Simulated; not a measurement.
I need energies of removing a hydrogen of C3H6Se, SMILES C=C[Se]C. Use the DFT code, driven from Python. Level of theory (for the species named): Hartree-Fock, 6-31G* basis, multiplicity 1.

```xyz
10

C    -0.3266    1.5999   -0.6487
C     0.6208    0.7637   -0.6006
Se    0.3143   -1.0680   -1.1135
C    -0.0371   -1.5428    0.7253
H    -1.3599    1.3295   -1.0081
H    -0.2094    2.6950   -0.3788
H     1.6346    1.0865   -0.2646
H    -0.2926   -2.6227    0.7685
H     0.7441   -1.3076    1.4451
H    -1.0051   -0.9846    1.0784
```

The script, `c3h6se_bde.py`:
```python
import dft as az


def single_point(molecule, charge=0, unpaired=0):
    calc = (
        molecule.calculation()
        .basis(gaussian='6-31G*')
        .functional('hf')
    )
    if charge:
        calc = calc.charge(charge)
    if unpaired:
        calc = calc.spin('collinear', total=unpaired)
    report = calc.run().report
    if report['published_state_doubts']:
        print('  doubts:', report['published_state_doubts'])
    return report['free_energy_ev']

GEOMETRY = '''
C    -0.32660    1.59990   -0.64870
C     0.62080    0.76370   -0.60060
Se    0.31430   -1.06800   -1.11350
C    -0.03710   -1.54280    0.72530
H    -1.35990    1.32950   -1.00810
H    -0.20940    2.69500   -0.37880
H     1.63460    1.08650   -0.26460
H    -0.29260   -2.62270    0.76850
H     0.74410   -1.30760    1.44510
H    -1.00510   -0.98460    1.07840
'''

def without(molecule, index):
    rest = az.Crystal.molecule()
    for i, site in enumerate(molecule.cartesian_sites):
        if i != index:
            rest = rest.atom(site.symbol, site.position_ang)
    return rest

c3h6se = az.Crystal.molecule()
for line in GEOMETRY.strip().splitlines():
    symbol, *xyz = line.split()
    c3h6se = c3h6se.atom(symbol, [float(v) for v in xyz])

whole = single_point(c3h6se, 0)
hydrogen = single_point(az.Crystal.molecule().atom('H', (0, 0, 0)), 0, 1)
print(f'E(molecule) = {whole:.5f} eV, E(H) = {hydrogen:.5f} eV')
for index in [5, 6, 9]:
    radical = single_point(without(c3h6se, index), 0, 1)
    print(f'H{index}: homolysis {23.060548 * (radical + hydrogen - whole):.1f} kcal/mol')
    anion = single_point(without(c3h6se, index), -1)
    print(f'H{index}: loss of a proton {23.060548 * (anion - whole):.1f} kcal/mol')
```

Output of `python c3h6se_bde.py`:
```text
E(molecule) = -68479.64597 eV, E(H) = -13.55761 eV
H5: homolysis 89.3 kcal/mol
H5: loss of a proton 423.1 kcal/mol
H6: homolysis 88.2 kcal/mol
H6: loss of a proton 418.3 kcal/mol
H9: homolysis 82.3 kcal/mol
H9: loss of a proton 431.3 kcal/mol
```

What to keep in mind:
- Total energies depend on the basis set; only differences at equal settings carry meaning.
- The geometry is a force-field or estimated start, not a minimum of this method, and the basis set is short of its limit. All parts are taken at fixed geometry, without zero-point energy.
- The expectation value of S² is noticeably off S(S+1) in at least one run, so that state is spin-contaminated.
- Hartree-Fock leaves correlation out, so bond, atomisation and ionisation energies come out well too low.
- The spin-orbit lowering of heavy atoms is left out.
- Anions want diffuse functions, which this basis lacks.
- Hardware and time: 11 s on 1 thread of Intel(R) Xeon(R) 6975P-C (Granite Rapids) (shared host), peak memory 0.29 GiB.
